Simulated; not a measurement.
Program: an electronic-structure code.

The input (input.yaml):

```yaml
accuracy: low
crystal:
  lattice:
    - [7.312873, 0.0, 0.0]
    - [0.0, 7.312873, 0.0]
    - [0.0, 0.0, 7.312873]
  atoms:
    - { symbol: Li, position: [0.07041819, 0.11011464, 0.00962902] }
    - { symbol: Li, position: [0.5103773, 0.0128169, 0.06367712] }
    - { symbol: Li, position: [0.06400465, 0.41553992, 0.13395978] }
    - { symbol: Li, position: [-0.05962166, -0.02997977, 0.65251427] }
    - { symbol: Li, position: [0.30982844, 0.26230912, 0.34742136] }
    - { symbol: Li, position: [0.40930533, 0.57266894, 0.12562813] }
    - { symbol: Li, position: [0.48640801, 0.00300087, 0.58704908] }
    - { symbol: Li, position: [0.78468358, 0.13998396, 0.42217381] }
    - { symbol: Li, position: [-0.09440173, 0.40552745, 0.66496095] }
    - { symbol: Li, position: [0.2363213, 0.95433899, 0.35980524] }
    - { symbol: Li, position: [0.40737515, 0.22241001, 0.80500255] }
    - { symbol: Li, position: [0.57584529, 0.6856123, 0.53964802] }
    - { symbol: Li, position: [0.8945002, 0.75657715, 0.34329562] }
    - { symbol: Li, position: [0.71018665, 0.33310941, 0.92556563] }
    - { symbol: Li, position: [0.23319659, 0.72161384, 0.73895763] }
    - { symbol: Li, position: [0.76649929, 0.76366306, 0.85374618] }
basis:
  ecutwfc: 420.0
kpoints:
  mp_grid: { grid: [2, 2, 2] }
hamiltonian:
  xc: pbe
scf:
  occupations: { method: fermi_dirac, width: 0.11 }
  lower_state_search: "off"
  max_iter: 71
md:
  timestep: 1
  n_steps: 25
  ensemble: nvt_langevin
  temperature: 1040.0
  initial_velocities: maxwell_boltzmann
  seed: 638080
  friction: 0.02
  masses: [{ species: Li, mass: 0.0 }]
```

Run as:

```bash
$ dft run input.yaml --threads 1 --pin off --max-ram 3072MiB --backend cpu --events-out ev --progress --plain --runs-dir out
```

Problem. What happens when this is run?

Solution. The input was rejected before any iteration.

```
Error: invalid value for `md.masses[].mass`: must be finite and > 0; got 0 u
```

The PBE dynamics run behind this (16 atoms in its input) lasted 0.02 s of wall time on one thread of Arm Neoverse V1. The host was shared, so the time is rough. The program was a development build.
